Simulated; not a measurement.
# FeBrCl: a closer look at a trial structure, part 2 of 2

This session takes a relaxed cell of FeBrCl and sets out to compute bands, density of states and charges, tighten the relaxation and compute its phonons.

DFT PBE, scalar-relativistic, plane waves, PAW. The steps go on from the part before.

## Step 5: Relaxing to 0.001 eV/Å, on the response runs' mesh and smearing

input.yaml

```yaml
crystal:
  lattice:
    - [3.6382737967, -2.784e-07, 0.0]
    - [-1.8191366573, 3.150837673, 0.0]
    - [0.0, 0.0, 29.99358112]
  atoms:
    - { symbol: Fe, position: [0.0, 0.0, 0.2965064977], spin: 3.81 }
    - { symbol: Br, position: [0.3333333333, 0.6666666667, 0.3480997048], spin: 0.19 }
    - { symbol: Cl, position: [0.6666666667, 0.3333333333, 0.2519856347], spin: 0.16 }
  periodic: [true, true, false]
basis:
  ecutwfc: 420
kpoints:
  mp_grid: { grid: [12, 12, 1] }
hamiltonian:
  xc: pbe
scf:
  occupations: { method: gaussian, width: 0.2 }
output:
  forces: true
  stress: true
  eigenvalues: true
  populations: true
magnetization:
  spin_polarized: true
relax:
  adjacent_minimum: "off"
  f_tol: 0.001
  max_steps: 60
  cell: { stress_2d_tol: 0.005 }
```

Run with:

```console
> dft run input.yaml --threads 1 --pin off --max-ram 2560MiB --backend cpu --events-out ev --progress --plain --runs-dir out
```

The log of the run:

```text
Warning: RAYON_NUM_THREADS=1 ignored (pool sized by the plan → 1); use --threads N
Engine: dft, x86_64-unknown-linux-gnu
Pseudopotentials: kind: paw
Pseudopotential: Fe, paw, valence charge 16, recommended cutoff 420 eV (normal), Fe.paw
Pseudopotential: Br, paw, valence charge 7, recommended cutoff 420 eV (normal), Br.paw
Pseudopotential: Cl, paw, valence charge 7, recommended cutoff 420 eV (normal), Cl.paw
Functional definition: PBE
  parameter kappa = 0.804
  parameter beta = 0.06672455060314922
  exchange = pbe_x(kappa = kappa, mu = beta*pi^2/3)
  correlation = pbe_c(beta = beta)
Crystal: 3 atoms, lattice volume = 343.835 Å³
Basis set: ecut = 420 eV, 6641 PW (Γ), exchange–correlation on 50×50×432 points (8 copies of the dense FFT grid, shifted against one another)
Bands: 22, of which v1, the nominal top of the filled ones, is band 15 counted from 1 (14 counted from 0)
Symmetry: 6 space group operations
Space group: P3m1 (ITA 156), of the structure as read, at distance tolerance 7.0e-5 Å
Magnetic group: BNS 156.49 (UNI 1279), of the structure as read, at distance tolerance 7.0e-5 Å
k-points: 19 of 144 (time reversal used)
Non-local potential: Fe, projectors of the file, l = 0: 3, l = 1: 2, l = 2: 3, l = 3: 1
Non-local potential: Br, projectors of the file, l = 0: 2, l = 1: 2, l = 2: 2
Non-local potential: Cl, projectors of the file, l = 0: 2, l = 1: 2, l = 2: 2
PAW form: soft (Blöchl's): semilocal exchange-correlation on the pseudo side does not see the compensation charge
PAW one-centre angular grid: Fe, 590 points (default); XC on 64 Gauss nodes
PAW one-centre angular grid: Br, 110 points (default); XC on 64 Gauss nodes
PAW one-centre angular grid: Cl, 110 points (default); XC on 64 Gauss nodes
Initial density: superposition of atomic densities (neutral atoms: chi_scale 0, normalization atom)
Starting moments: Σ|m| = 4.16 μB on 3 of 3 sites
Initial wavefunctions: pseudopotential atomic-orbital guess
Functional: x = pbe(κ = 0.804, μ = 0.2195149727645171), c = pbe(β = 0.06672455060314922)
iter 1 solved again at ethr=1.00e-3 eV; its pass at ethr=3.10e-3 eV (dr2=3.00e-1 eV) is discarded
SCF iter   1: F=—  HF=-8343.709276 eV  |F-HF|=—  |Δ(HF+E_count)|=         —  Δρ=7.66e-3 (↑7.66e-3 ↓6.51e-3)  dr2=3.00e-1  dr2_m=7.10e-2  M=4.000 μB ∫|m|=4.011 μB  β_m=0.30  ethr=1.00e-3  ⟨swp⟩=1.2  Hψ=8218  notcnv=0
Mixer restart at iter 1: flushing history
preconditioner: auto → LDOS  [metal: Δε(μ)=0.088 eV  Ē_g=10.193 eV  σ=0.200 eV  W_gap=0.24  n_scr=16 (ndim 8)  ℏωp=9.4 eV  f_vac=0.777  D(μ)=3.00/eV (n_scr^D=10)]
spin=Collinear: LDOS preconditioning applied to the charge; magnetization (m = ρ↑ − ρ↓) channel mixes plain (no charge-response kernel on spin).
SCF iter   2: F=—  HF=-8344.268066 eV  |F-HF|=—  |Δ(HF+E_count)|=         —  Δρ=5.16e-3 (↑3.63e-3 ↓5.16e-3)  dr2=8.08e-2  dr2_m=3.20e-2  M=4.000 μB ∫|m|=4.014 μB  β_m=0.30  ethr=9.99e-4  ⟨swp⟩=3.2  Hψ=1752  notcnv=0  defer=6
SCF iter   3: F=—  HF=-8344.579640 eV  |F-HF|=—  |Δ(HF+E_count)|=   3.12e-1  Δρ=4.30e-3 (↑1.98e-3 ↓4.30e-3)  dr2=5.43e-2  dr2_m=1.53e-2  M=4.000 μB ∫|m|=4.015 μB  β_m=0.48  ethr=2.69e-4  ⟨swp⟩=3.1  Hψ=1799  notcnv=0  defer=21
SCF iter   4: F=—  HF=-8344.838160 eV  |F-HF|=—  |Δ(HF+E_count)|=   2.59e-1  Δρ=2.53e-3 (↑1.32e-3 ↓2.53e-3)  dr2=3.01e-2  dr2_m=4.23e-3  M=4.000 μB ∫|m|=4.019 μB  β_m=0.74  ethr=1.81e-4  ⟨swp⟩=2.4  Hψ=1355  notcnv=0  defer=61
SCF iter   5: F=—  HF=-8344.878756 eV  |F-HF|=—  |Δ(HF+E_count)|=   4.06e-2  Δρ=1.05e-3 (↑3.43e-4 ↓1.05e-3)  dr2=1.73e-3  dr2_m=9.16e-4  M=4.000 μB ∫|m|=4.022 μB  β_m=0.87  ethr=1.00e-4  ⟨swp⟩=2.7  Hψ=1501  notcnv=0  defer=59
SCF iter   6: F=—  HF=-8344.882645 eV  |F-HF|=—  |Δ(HF+E_count)|=   3.89e-3  Δρ=3.74e-4 (↑1.36e-4 ↓3.74e-4)  dr2=6.14e-4  dr2_m=1.07e-4  M=4.000 μB ∫|m|=4.023 μB  β_m=0.94  ethr=5.77e-6  ⟨swp⟩=2.8  Hψ=1906  notcnv=0  defer=51
SCF iter   7: F=—  HF=-8344.882984 eV  |F-HF|=—  |Δ(HF+E_count)|=   3.39e-4  Δρ=1.58e-4 (↑1.58e-4 ↓1.49e-4)  dr2=3.71e-4  dr2_m=8.40e-6  M=4.000 μB ∫|m|=4.023 μB  β_m=0.76  ethr=2.05e-6  ⟨swp⟩=3.2  Hψ=1732  notcnv=0  defer=48
SCF iter   8: F=—  HF=-8344.882867 eV  |F-HF|=—  |Δ(HF+E_count)|=   1.17e-4  Δρ=1.98e-5 (↑1.98e-5 ↓1.91e-5)  dr2=3.17e-6  dr2_m=2.77e-7  M=4.000 μB ∫|m|=4.023 μB  β_m=0.75  ethr=1.24e-6  ⟨swp⟩=2.7  Hψ=1496  notcnv=0  defer=52
SCF iter   9: F=—  HF=-8344.882870 eV  |F-HF|=—  |Δ(HF+E_count)|=   2.31e-6  Δρ=9.94e-6 (↑9.94e-6 ↓6.90e-6)  dr2=7.41e-7  dr2_m=7.80e-8  M=4.000 μB ∫|m|=4.023 μB  β_m=0.71  ethr=1.06e-8  ⟨swp⟩=3.2  Hψ=1692  notcnv=0  defer=50
iter 10 did not close the SCF: its close was put off until two iterations running show no level that it waits for move by more than its bar (scf_convergence_deferred on its scf_iter line)
SCF iter  10: F=-8344.882870 eV  HF=-8344.882870 eV  |F-HF|=3.94e-8  |Δ(HF+E_count)|=   6.47e-7  Δρ=5.10e-6 (↑5.10e-6 ↓2.08e-6)  dr2=6.17e-8  dr2_m=2.74e-8  M=4.000 μB ∫|m|=4.023 μB  β_m=0.74  ethr=3.33e-10  ⟨swp⟩=16.1  Hψ=5915  notcnv=0
iter 11 did not close the SCF: its close was put off until two iterations running show no level that it waits for move by more than its bar (scf_convergence_deferred on its scf_iter line)
SCF iter  11: F=-8344.882870 eV  HF=-8344.882870 eV  |F-HF|=2.27e-8  |Δ(HF+E_count)|=   5.98e-8  Δρ=1.40e-6 (↑1.40e-6 ↓6.38e-7)  dr2=1.20e-8  dr2_m=1.83e-9  M=4.000 μB ∫|m|=4.023 μB  β_m=0.73  ethr=2.06e-10  ⟨swp⟩=5.9  Hψ=3667  notcnv=0
SCF iter  12: F=-8344.882870 eV  HF=-8344.882870 eV  |F-HF|=1.48e-8  |Δ(HF+E_count)|=   1.49e-8  Δρ=3.46e-7 (↑3.46e-7 ↓2.84e-7)  dr2=1.41e-9  dr2_m=5.14e-11  M=4.000 μB ∫|m|=4.023 μB  ethr=4.01e-11  ⟨swp⟩=4.6  Hψ=3171  notcnv=0
SCF 1 converged in 12 iterations: F = -8344.882870 eV  dr2 = 1.41e-9
relax step   1: F+E_penalty+E_count = -8344.88287039 eV  Δ(F+E_penalty+E_count) = +0.000e0 eV  max|allowed force component| = 3.025e-3 eV/Å  Δτ_max = 0.0000 Å  P = +0.080 N/m  Ω = 343.835 Å³  fix = [c, alpha, beta]  reactions: c +0.000 N/m  (12 SCF iters, dr2 threshold 1.00e-7 eV, accepted)
[... 18 lines left out ...]
relax step   2: F+E_penalty+E_count = -8344.88291531 eV  Δ(F+E_penalty+E_count) = -4.492e-5 eV  max|allowed force component| = 4.089e-3 eV/Å  Δτ_max = 0.0014 Å  P = +0.046 N/m  Ω = 344.374 Å³  energy of the carried Pulay correction = -1.791e-5 eV  fix = [c, alpha, beta]  reactions: c +0.000 N/m  (8 SCF iters, dr2 threshold 9.56e-9 eV, accepted)
[... 16 lines left out ...]
relax step   3: F+E_penalty+E_count = -8344.88290847 eV  Δ(F+E_penalty+E_count) = +6.836e-6 eV  max|allowed force component| = 9.827e-3 eV/Å  Δτ_max = 0.0005 Å  P = -0.021 N/m  Ω = 345.000 Å³  energy of the carried Pulay correction = -3.868e-5 eV  fix = [c, alpha, beta]  reactions: c -0.000 N/m  (9 SCF iters, dr2 threshold 3.22e-9 eV, accepted)
[... 13 lines left out ...]
relax step   4: F+E_penalty+E_count = -8344.88291681 eV  Δ(F+E_penalty+E_count) = -8.331e-6 eV  max|allowed force component| = 2.605e-3 eV/Å  Δτ_max = 0.0019 Å  P = -0.001 N/m  Ω = 345.063 Å³  energy of the carried Pulay correction = -4.074e-5 eV  fix = [c, alpha, beta]  reactions: c -0.000 N/m  (7 SCF iters, dr2 threshold 6.04e-9 eV, accepted)
[... 9 lines left out ...]
relax step   5: F+E_penalty+E_count = -8344.88292095 eV  Δ(F+E_penalty+E_count) = -4.145e-6 eV  max|allowed force component| = 7.846e-4 eV/Å  Δτ_max = 0.0006 Å  P = -0.001 N/m  Ω = 344.980 Å³  energy of the carried Pulay correction = -3.800e-5 eV  fix = [c, alpha, beta]  reactions: c -0.000 N/m  (5 SCF iters, dr2 threshold 4.24e-10 eV, accepted)
[... 17 lines left out ...]
relax step   6: F+E_penalty+E_count = -8344.88295814 eV  Δ(F+E_penalty+E_count) = -3.719e-5 eV  max|allowed force component| = 7.772e-4 eV/Å  Δτ_max = 0.0000 Å  P = -0.001 N/m  Ω = 344.980 Å³  fix = [c, alpha, beta]  reactions: c -0.000 N/m  stress off target by 1.42e-3 N/m on what of the cell is left free  SCF on the basis re-selected at this cell (its energy is not comparable with the rows above)  (12 SCF iters)
basis re-selected at this cell: Δ(F+E_penalty+E_count) = -3.719e-5 eV, ΔP = -0.000 N/m vs the last step (what re-selecting the basis moved, of the pressure what is left beyond the Pulay correction that the steps carried, after the strain that the cell walked since its last selection, with what the two solves' SCF thresholds leave and, on support functions, any second-order correction that the steps lacked; it is no measure of the basis error at this ecutwfc). This SCF's stress stands 1.42e-3 N/m from its target on what of the cell is left free (relax.cell.stress_2d_tol is 5.00e-3 N/m) and its largest allowed force component is 7.77e-4 eV/Å (relax.f_tol is 1.00e-3 eV/Å): within both
SCF converged after 12 iterations
Magnetization: 4.0000 μB (17.0000 up, 13.0000 down)
Absolute magnetization: 4.0224 μB (∫|ρ↑−ρ↓|, with the PAW one-centre terms)
Spin contamination: 0.0137 ħ² per cell (⟨S²⟩ above its minimum at these occupations)
Per-site moments (μB) at R_I (Å): [(3.466260603561856, 1.0274728085219884), (0.1681641506884051, 1.0768311830988908), (0.14394160066675088, 1.0274728085219884)]
Free energy (F): -8344.882958 eV
Harris-Foulkes:  -8344.882958 eV  (|F-HF|=1.82e-11)
Internal energy: -8344.828588 eV  (E = F + TS)
E sigma→0 (E₀):  -8344.855773 eV
Entropy (-TS):   -0.054370 eV (-18.123 meV/atom)
Fermi energy:    -5.312924 eV
--- Per-component energies (eV) ---
  E_band       = -781.019633
  E_kinetic    = 633.934939
  E_local      = -47657.166060  (includes V_loc(G=0)·N_el)
  E_nonlocal   = 329.974492
  E_hartree    = 23299.384839
  E_xc         = -484.746742
  E_vxc        = -371.031260  (∫ρ·V_xc dr)
  E_paw        = -4277.879651  (= ΣΔE_a)
  E_vpaw       = -315.502366  (= ΣTr[D̂ρ^β])
  E_aug_tail   = 0.000934  (compensation charges beyond the density's cutoff)
  E_ewald      = 19811.668661
  E_smearing   = -0.054370  (= −TS)
  E_closure    = -0.000000  (closes the sum)
  Σ components = -8344.882958   (vs F -8344.882958, Δ=0.00e0)
--- Forces (eV/Å), atoms counted from 1 ---
  atom   1  Fe     0.00000000     0.00000000     0.00077718
  atom   2  Br    -0.00000000    -0.00000000    -0.00050390
  atom   3  Cl     0.00000000     0.00000000    -0.00027326
  max |Σ_I F_I| component: 2.08e-8 eV/Å
--- 2D stress c σ (N/m, compression-positive) ---
       -0.001424      -0.000000       0.000000
       -0.000000      -0.001424      -0.000000
        0.000000      -0.000000      -0.000000
  P = ½ c Tr σ = -0.0014 N/m
--- Band table (eV; the first three rows and the last of 38) ---
  k-point 0 ↑: bands = ["-94.8811", "-61.0280", "-60.8883", "-60.8883", "-21.6365", "-20.9040", "-11.1492", "-10.1892", "-10.1892", "-8.4531", "-8.4031", "-8.4031", "-8.2323", "-7.7346", "-7.7346", "-6.1753", "-6.1753", "-2.2797", "-0.8764 (-0.8765°)", "-0.2956 (-0.3048°)", "-0.0510", "0.5570"]
  k-point 1 ↑: bands = ["-94.8811", "-61.0280", "-60.8885", "-60.8883", "-21.5988", "-20.8830", "-11.0958", "-10.2644", "-10.1760", "-8.6036", "-8.4863", "-8.4214", "-8.2461", "-7.7408", "-7.6976", "-6.3996", "-6.2159", "-2.0245", "-0.6134 (-0.6139°)", "-0.1279 (-0.1386°)", "0.0360", "0.6507"]
[... 1 line left out ...]
  k-point 18 ↓: bands = ["-90.8951", "-57.0521", "-57.0296", "-57.0295", "-20.7840", "-20.2682", "-10.5841", "-10.3248", "-10.0796", "-9.3305", "-8.8242", "-8.5930", "-5.1370", "-5.0552", "-4.9096", "-4.0376", "-3.8636", "0.0702", "1.5898", "1.7287", "2.9985", "3.2703"]
  ° read free of the cell's end (the report's vacuum.weakly_bound_levels)
--- Relaxed structure (5 steps of the walk, 5 accepted, 1 SCFs on fresh bases) ---
  F+E_penalty+E_count = -8344.88295814 eV   max|allowed force component| = 7.772e-4 eV/Å   (the final SCF, on the basis selected at the relaxed cell)
  cell:  # Å, volume = 344.9798 Å³
    - [3.644326969242187, -2.788334205400607e-7, 6.296913473193217e-84]
    - [-1.8221632431442678, 3.1560798744771943, -4.24329861614431e-83]
    - [5.191112365926561e-83, -3.7395889820646804e-82, 29.99358112]
  atoms:
    - { symbol: Fe, position: [-1.0855587298947586e-22, 1.0855584421741543e-22, 0.29650711399972735] }
    - { symbol: Br, position: [0.3333333333333333, 0.6666666666666666, 0.3480250913297804] }
    - { symbol: Cl, position: [0.6666666666666665, 0.3333333333333333, 0.2520596318704924] }
--- Löwdin populations: 3 sites ---
  site symbol       q [e]    m [muB]
     0     Fe     15.0217     3.5274
     1     Br      7.3569     0.2674
     2     Cl      7.4447     0.2108
  spilling = 0.005891 (of n_electrons = 30.000000)
```

Wall time 8.2 min (1 thread of Intel Xeon at 2.50GHz (Skylake/Cascade Lake), shared host); peak memory 0.7 GiB.

Relaxation path:

| step | energy from step 1 (eV/cell) | largest force component (eV/Å) | area (Å²) |
| --- | --- | --- | --- |
| 1 | 0.0000 | 0.0030 | 11.464 |
| 2 | 0.0000 | 0.0041 | 11.482 |
| 3 | 0.0000 | 0.0098 | 11.502 |
| 4 | 0.0000 | 0.0026 | 11.505 |
| 5 | -0.0001 | 0.0008 | 11.502 |
| 6 | -0.0001 | 0.0008 | 11.502 |

Step 1 is the start. The plane-wave basis is chosen anew at step 6, where the geometry repeats and the energy can jump.

|  | before | after |
| --- | --- | --- |
| a (Å) | 3.638 | 3.644 |
| b (Å) | 3.638 | 3.644 |
| γ (°) | 120.0 | 120.0 |
| area (Å²/atom) | 3.82 | 3.83 |
| thickness between outermost nuclei (Å) | 2.88 | 2.88 |
| shortest distance (Å) | 2.489 | 2.491 |
| layer group | p3m1 (No. 69) | p3m1 (No. 69) |

By site:

| atom | moment in the atom's sphere (μB) | Löwdin electrons |
| --- | --- | --- |
| Fe1 | 3.47 | 15.02 |
| Br2 | 0.17 | 7.36 |
| Cl3 | 0.14 | 7.44 |

The Löwdin counts miss 0.18 of the 30 electrons, which the atomic orbitals do not span, so they are no charges.

## Step 6: Linear response at Γ

input.yaml

```yaml
crystal:
  lattice:
    - [3.6443269692, -2.788e-07, 0.0]
    - [-1.8221632431, 3.1560798745, 0.0]
    - [0.0, 0.0, 29.99358112]
  atoms:
    - { symbol: Fe, position: [0.0, 0.0, 0.296507114], spin: 3.81 }
    - { symbol: Br, position: [0.3333333333, 0.6666666667, 0.3480250913], spin: 0.18 }
    - { symbol: Cl, position: [0.6666666667, 0.3333333333, 0.2520596319], spin: 0.16 }
  periodic: [true, true, false]
basis:
  ecutwfc: 420
kpoints:
  mp_grid: { grid: [12, 12, 1] }
hamiltonian:
  xc: pbe
scf:
  occupations: { method: gaussian, width: 0.2 }
output:
  eigenvalues: true
  populations: true
magnetization:
  spin_polarized: true
phonons:
  method: dfpt
  eigenvectors: true
```

Run with:

```console
> dft run input.yaml --threads 1 --pin off --max-ram 2560MiB --backend cpu --events-out ev --progress --plain --runs-dir out
```

The log of the run:

```text
Warning: RAYON_NUM_THREADS=1 ignored (pool sized by the plan → 1); use --threads N
[... 10 set-up lines as earlier in the session ...]
Crystal: 3 atoms, lattice volume = 344.980 Å³
Basis set: ecut = 420 eV, 6641 PW (Γ), exchange–correlation on 50×50×432 points (8 copies of the dense FFT grid, shifted against one another)
Bands: 22, of which v1, the nominal top of the filled ones, is band 15 counted from 1 (14 counted from 0)
[... 2 set-up lines as earlier in the session ...]
Magnetic group: BNS 156.49 (UNI 1279), of the structure as read, at distance tolerance 7.0e-5 Å
k-points: 19 of 144 (time reversal used)
[... 8 set-up lines as earlier in the session ...]
Starting moments: Σ|m| = 4.15 μB on 3 of 3 sites
[... 2 set-up lines as earlier in the session ...]
SCF 1 converged in 10 iterations: F = -8344.882958 eV  dr2 = 2.19e-8
a single point of the input's cell can leave the moments in the input for a lower state (scf.lower_state_search): this run first made a single point of its cell. This run's own SCFs start from the density of the state that the single point found, with the moments in the input. The single point stayed on the moments in the input.
k-points: 43 of 144 (irreducible under 2 space group operations, time reversal used)
Initial density: read from a saved state, or passed on in memory by an earlier SCF of this step, an earlier step, the calling program or the single point that the run made first
Stability of the state it starts from, as read at its close in the collinear treatment: not read negative (Ritz values of 1 − χ₀K, real part plus size of imaginary part, from 0.55 to 0.61, by its mixing steps under the symmetry group of the SCF that read it); its run was given moments
Starting moments: Σ|m| = 4.15 μB on 3 of 3 sites; this step starts from the density that it was given
iter 1 solved again at ethr=6.93e-7 eV; its pass at ethr=3.10e-3 eV (dr2=2.08e-4 eV) is discarded
SCF iter   1: F=—  HF=-8344.882883 eV  |F-HF|=—  |Δ(HF+E_count)|=         —  Δρ=2.87e-6 (↑2.87e-6 ↓2.34e-6)  dr2=1.60e-8  dr2_m=1.74e-8  M=4.000 μB ∫|m|=4.023 μB  β_m=0.65  ethr=6.93e-7  ⟨swp⟩=6.7  Hψ=25139  notcnv=0
eigensolver tolerance schedule: the retry pair's looser diagonalisation over-reported the residual by 12976.96 of it (diagonalisation noise at an unbounded share of the residual, at the tolerance the schedule requests for it); recorded, not acted on — ethr = c·dr2/N_el stays at c = 1.0e-1
preconditioner: auto → LDOS  [metal: Δε(μ)=0.046 eV  Ē_g=10.308 eV  σ=0.200 eV  W_gap=0.13  n_scr=12 (ndim 8)  ℏωp=9.4 eV  f_vac=0.782  D(μ)=2.72/eV (n_scr^D=10)]
spin=Collinear: LDOS preconditioning applied to the charge; magnetization (m = ρ↑ − ρ↓) channel mixes plain (no charge-response kernel on spin).
SCF iter   2: F=—  HF=-8344.882958 eV  |F-HF|=—  |Δ(HF+E_count)|=   7.52e-5  Δρ=1.55e-6 (↑1.47e-6 ↓1.55e-6)  dr2=4.63e-9  dr2_m=5.51e-9  M=4.000 μB ∫|m|=4.023 μB  β_m=0.63  ethr=5.34e-11  ⟨swp⟩=5.8  Hψ=6642  notcnv=0
SCF iter   3: F=—  HF=-8344.882958 eV  |F-HF|=—  |Δ(HF+E_count)|=   5.46e-8  Δρ=8.27e-7 (↑6.70e-7 ↓8.27e-7)  dr2=9.17e-10  dr2_m=1.43e-9  M=4.000 μB ∫|m|=4.023 μB  β_m=0.79  ethr=1.54e-11  ⟨swp⟩=2.6  Hψ=3263  notcnv=0
SCF iter   4: F=—  HF=-8344.882958 eV  |F-HF|=—  |Δ(HF+E_count)|=   2.07e-8  Δρ=2.64e-7 (↑1.54e-7 ↓2.64e-7)  dr2=4.51e-10  dr2_m=3.24e-11  M=4.000 μB ∫|m|=4.023 μB  β_m=0.72  ethr=3.06e-12  ⟨swp⟩=2.6  Hψ=3659  notcnv=0
SCF iter   5: F=—  HF=-8344.882958 eV  |F-HF|=—  |Δ(HF+E_count)|=  3.47e-10  Δρ=1.30e-7 (↑1.23e-7 ↓1.30e-7)  dr2=6.83e-11  dr2_m=1.56e-11  M=4.000 μB ∫|m|=4.023 μB  β_m=0.86  ethr=1.50e-12  ⟨swp⟩=3.0  Hψ=3514  notcnv=0
SCF iter   6: F=—  HF=-8344.882958 eV  |F-HF|=—  |Δ(HF+E_count)|=  3.73e-10  Δρ=5.65e-8 (↑4.53e-8 ↓5.65e-8)  dr2=1.13e-11  dr2_m=2.73e-12  M=4.000 μB ∫|m|=4.023 μB  β_m=0.83  ethr=1.00e-12  ⟨swp⟩=2.6  Hψ=2672  notcnv=0
SCF iter   7: F=-8344.882958 eV  HF=-8344.882958 eV  |F-HF|=3.64e-11  |Δ(HF+E_count)|=   1.10e-9  Δρ=2.78e-8 (↑2.78e-8 ↓2.36e-8)  dr2=4.71e-12  dr2_m=3.71e-13  M=4.000 μB ∫|m|=4.023 μB  ethr=1.00e-12  ⟨swp⟩=10.5  Hψ=12245  notcnv=0
SCF 2 converged in 7 iterations: F = -8344.882958 eV  dr2 = 4.71e-12
DFPT response loops at Γ: preconditioner auto → none (partly filled bands, converged f_vac=0.782); β = 0.30; Broyden in place of MSR1
the run's response loops start from zero, take more passes and end by a threshold: the memory limit or budget leaves too little room for the subspace of the ground state's own states beside the solves, or none could be made (phonons.method)
```

Run time: 25 min. Hardware: 1 thread of Intel Xeon at 2.50GHz (Skylake/Cascade Lake), shared host.

It was stopped at the time limit.

## Step 7: Outcome

What follows sums up all 2 parts.

```
                 quantity                           value
                      gap                    none (metal)
states at the Fermi level            2.54 per eV per cell
            Bader charges  Fe +1.15, Br -0.53, Cl -0.62 e
```

**Reading.** Bands cross the Fermi level: a metal at this level of theory. Of the projected weight within 0.25 eV of the Fermi level, the largest part is Fe 3d (94 %). Bader charges reach 1.2 e, so charge transfer in this metal is strong. Other magnetic orders were not searched.
